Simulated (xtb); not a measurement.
# CH5NbO3 (SMILES [CH3][Nb](=[O])([OH])[OH]): GFN2-xTB

Aim: the vertical singlet–triplet gap of CH5NbO3 at GFN2-xTB, from 2 runs. 

The calculation is run with xtb 6.7.1.

4 further runs of the same task are left out: 4 set aside as unsound or not needed.

### 1 The structure to begin with

The species is CH5NbO3 (10 atoms), meant as a singlet with charge 0. As SMILES, `[CH3][Nb](=[O])([OH])[OH]`. Geometry: relaxed at PBE0-D4/def2-TZVP. This is one conformer, not always the lowest.

Bond lengths: C1–Nb2 2.157 Å, Nb2–O3 1.697 Å, Nb2–O4 1.897 Å, Nb2–O5 1.897 Å, C1–H6 1.094 Å, C1–H7 1.095 Å, C1–H8 1.094 Å, O4–H9 0.958 Å, O5–H10 0.958 Å. Some angles: C1–Nb2–O3 105.0°, C1–Nb2–O4 107.9°, C1–Nb2–O5 107.9°, O3–Nb2–O4 111.0°, O3–Nb2–O5 111.0°, O4–Nb2–O5 113.5°, Nb2–C1–H6 110.4°, Nb2–C1–H7 110.6°, Nb2–C1–H8 110.4°, Nb2–O4–H9 130.8°.

### 2 Energy and gradient at GFN2-xTB

.CHRG

```
0
```

.UHF

```
0
```

input.xyz

```xyz
10

C     -0.86360    -0.98450    -0.84040
Nb     0.43900     0.25330     0.35320
O      1.67500    -0.78540     0.87490
O     -0.56510     0.90910     1.82280
O      1.12670     1.62340    -0.76380
H     -1.25960    -1.81010    -0.24140
H     -1.70200    -0.39770    -1.22890
H     -0.31450    -1.41450    -1.68350
H     -0.47430     0.75060     2.76320
H      2.02170     1.80470    -1.05320
```

Run with:

```
$ xtb input.xyz --json --gfn 2 --grad > run.log 2> xtb.err
```

Output (excerpt; [...] marks lines left out):

```text
* xtb version 6.7.1
[...]
          :  # basis functions                  31          :
[...]
          :  # electrons                        32          :
[...]
          :  Hamiltonian                  GFN2-xTB          :
[...]
          :  net charge                          0          :
          :  unpaired electrons                  0          :
[...]
   *** convergence criteria satisfied after 30 iterations ***
[...]
         ::                     SUMMARY                     ::
         :::::::::::::::::::::::::::::::::::::::::::::::::::::
         :: total energy             -18.736703588073 Eh    ::
         :: gradient norm              0.055123232867 Eh/a0 ::
         :: HOMO-LUMO gap              3.252623125957 eV    ::
         ::.................................................::
         :: SCC energy               -18.856384740912 Eh    ::
         :: -> isotropic ES            0.090207902695 Eh    ::
         :: -> anisotropic ES          0.000033887108 Eh    ::
         :: -> anisotropic XC         -0.000414280489 Eh    ::
         :: -> dispersion             -0.005278341196 Eh    ::
         :: repulsion energy           0.119681152839 Eh    ::
         :: add. restraining           0.000000000000 Eh    ::
         :: total charge              -0.000000000000 e     ::
         :::::::::::::::::::::::::::::::::::::::::::::::::::::
[...]
        16        2.0000           -0.4252683             -11.5721 (HOMO)
        17                         -0.3057366              -8.3195 (LUMO)
[...]
     #   Z          covCN         q      C6AA      α(0)
     1   6 C        3.611    -0.160    24.183     7.101
     2  41 Nb       3.079     0.467   349.544    39.461
     3   8 O        0.734    -0.363    21.011     6.143
     4   8 O        1.539    -0.446    21.845     6.305
     5   8 O        1.539    -0.446    21.845     6.305
     6   1 H        0.927     0.096     1.823     2.112
     7   1 H        0.927     0.086     1.920     2.167
     8   1 H        0.927     0.096     1.823     2.111
     9   1 H        0.821     0.335     0.622     1.238
    10   1 H        0.821     0.335     0.622     1.238
[...]
     #   Z sym  total        # sym  WBO       # sym  WBO       # sym  WBO
 ---------------------------------------------------------------------------
     1   6 C    3.977 --     2 Nb   1.023     7 H    0.921     8 H    0.916
                             6 H    0.916
     2  41 Nb   6.169 --     3 O    2.316     5 O    1.273     4 O    1.273
                             1 C    1.023
     3   8 O    2.510 --     2 Nb   2.316
     4   8 O    2.309 --     2 Nb   1.273     9 H    0.835
     5   8 O    2.309 --     2 Nb   1.273    10 H    0.835
     6   1 H    0.991 --     1 C    0.916
     7   1 H    0.993 --     1 C    0.921
     8   1 H    0.991 --     1 C    0.916
     9   1 H    0.888 --     4 O    0.835
    10   1 H    0.888 --     5 O    0.835
 ---------------------------------------------------------------------------
[...]
molecular dipole:
                 x           y           z       tot (Debye)
 q only:       -0.556      -0.105      -0.393
   full:       -1.034       0.631      -0.502       3.332
molecular quadrupole (traceless):
[...]
          | TOTAL ENERGY              -18.736703588073 Eh   |
          | GRADIENT NORM               0.055123232867 Eh/α |
          | HOMO-LUMO GAP               3.252623125957 eV   |
           -------------------------------------------------
[...]
```

Standard error:

```text
normal termination of xtb
```

Wall time 0.038 s (1 thread of Intel Xeon 6975P-C (Granite Rapids), shared host).

### 3 The triplet, same level

struc.tmol

```
$coord
     -1.631967481227     -1.860435369694     -1.588125835135  c
      0.829589768711      0.478667627368      0.667451267218  nb
      3.165291258748     -1.484190898281      1.653321386435  o
     -1.067884233026      1.717950019897      3.444592779968  o
      2.129154424616      3.067781390717     -1.443372813989  o
     -2.380299026579     -3.420593258185     -0.456179886485  h
     -3.216313864113     -0.751544079764     -2.322284434553  h
     -0.594318866195     -2.673017603283     -3.181353930807  h
     -0.896297100910      1.418428429144      5.221691227566  h
      3.820459306156      3.410388737112     -1.990259554456  h
$end
```

Run with:

```
$ xtb struc.tmol --gfn 2 --grad --chrg 0 --uhf 2 -P 1 | tee run.log
```

Output (excerpt; [...] marks lines left out):

```text
* xtb version 6.7.1
[...]
          :  # basis functions                  31          :
[...]
          :  # electrons                        32          :
[...]
          :  Hamiltonian                  GFN2-xTB          :
[...]
          :  net charge                          0          :
          :  unpaired electrons                  2          :
[...]
   *** convergence criteria satisfied after 39 iterations ***
[...]
         ::                     SUMMARY                     ::
         :::::::::::::::::::::::::::::::::::::::::::::::::::::
         :: total energy             -18.601106380721 Eh    ::
         :: gradient norm              0.078779769155 Eh/a0 ::
         :: HOMO-LUMO gap              0.449219956571 eV    ::
         ::.................................................::
         :: SCC energy               -18.720787533556 Eh    ::
         :: -> isotropic ES            0.096342751939 Eh    ::
         :: -> anisotropic ES         -0.006773593423 Eh    ::
         :: -> anisotropic XC          0.001534496038 Eh    ::
         :: -> dispersion             -0.005193597734 Eh    ::
         :: repulsion energy           0.119681152836 Eh    ::
         :: add. restraining           0.000000000000 Eh    ::
         :: total charge              -0.000000000001 e     ::
         :::::::::::::::::::::::::::::::::::::::::::::::::::::
[...]
        17        0.9998           -0.2875490              -7.8246 (HOMO)
        18        0.0002           -0.2710405              -7.3754 (LUMO)
[...]
     #   Z          covCN         q      C6AA      α(0)
     1   6 c        3.611    -0.093    22.841     6.901
     2  41 nb       3.079     0.357   356.741    39.866
     3   8 o        0.734    -0.338    20.522     6.071
     4   8 o        1.539    -0.469    22.327     6.374
     5   8 o        1.539    -0.469    22.327     6.374
     6   1 h        0.927     0.117     1.635     2.000
     7   1 h        0.927     0.118     1.629     1.996
     8   1 h        0.927     0.117     1.635     2.000
     9   1 h        0.821     0.330     0.635     1.251
    10   1 h        0.821     0.330     0.635     1.251
[...]
          | TOTAL ENERGY              -18.601106380721 Eh   |
          | GRADIENT NORM               0.078779769155 Eh/α |
          | HOMO-LUMO GAP               0.449219956571 eV   |
           -------------------------------------------------
[...]
```

Standard error:

```text
normal termination of xtb
```

Wall time 0.038 s (1 thread of Intel Xeon 6975P-C (Granite Rapids), shared host).

### 4 Summary of results

Level: GFN2-xTB.

```
                                        quantity          value
                           singlet: total energy   -18.73670 Eh
                          singlet: dipole moment         3.33 D
                            singlet: HOMO energy      -11.57 eV
                            singlet: LUMO energy       -8.32 eV
                          singlet: HOMO–LUMO gap        3.25 eV
                      singlet: dispersion energy  -13.86 kJ/mol
               singlet: largest force on an atom     2.386 eV/Å
         singlet: mean polarisability (D4 model)     74.2 bohr³
                           triplet: total energy   -18.60111 Eh
                          triplet: dipole moment         3.27 D
            triplet: HOMO energy (partly filled)       -7.82 eV
                            triplet: LUMO energy       -7.38 eV
                      triplet: dispersion energy  -13.64 kJ/mol
               triplet: largest force on an atom     2.730 eV/Å
         triplet: mean polarisability (D4 model)     74.1 bohr³
vertical energy of the triplet above the singlet       3.690 eV
```

The method runs without spin polarisation, so open shells lack the exchange term that lowers high spin: such gaps come out too high and can have the wrong sign. The largest force (singlet) is 2.39 eV/Å: the shape isn't a stationary point for this species at this level. At this shape the triplet lies 3.69 eV (356 kJ/mol) above the singlet. Mulliken charges (triplet) run from -0.47 on O4 to +0.36 on Nb2.
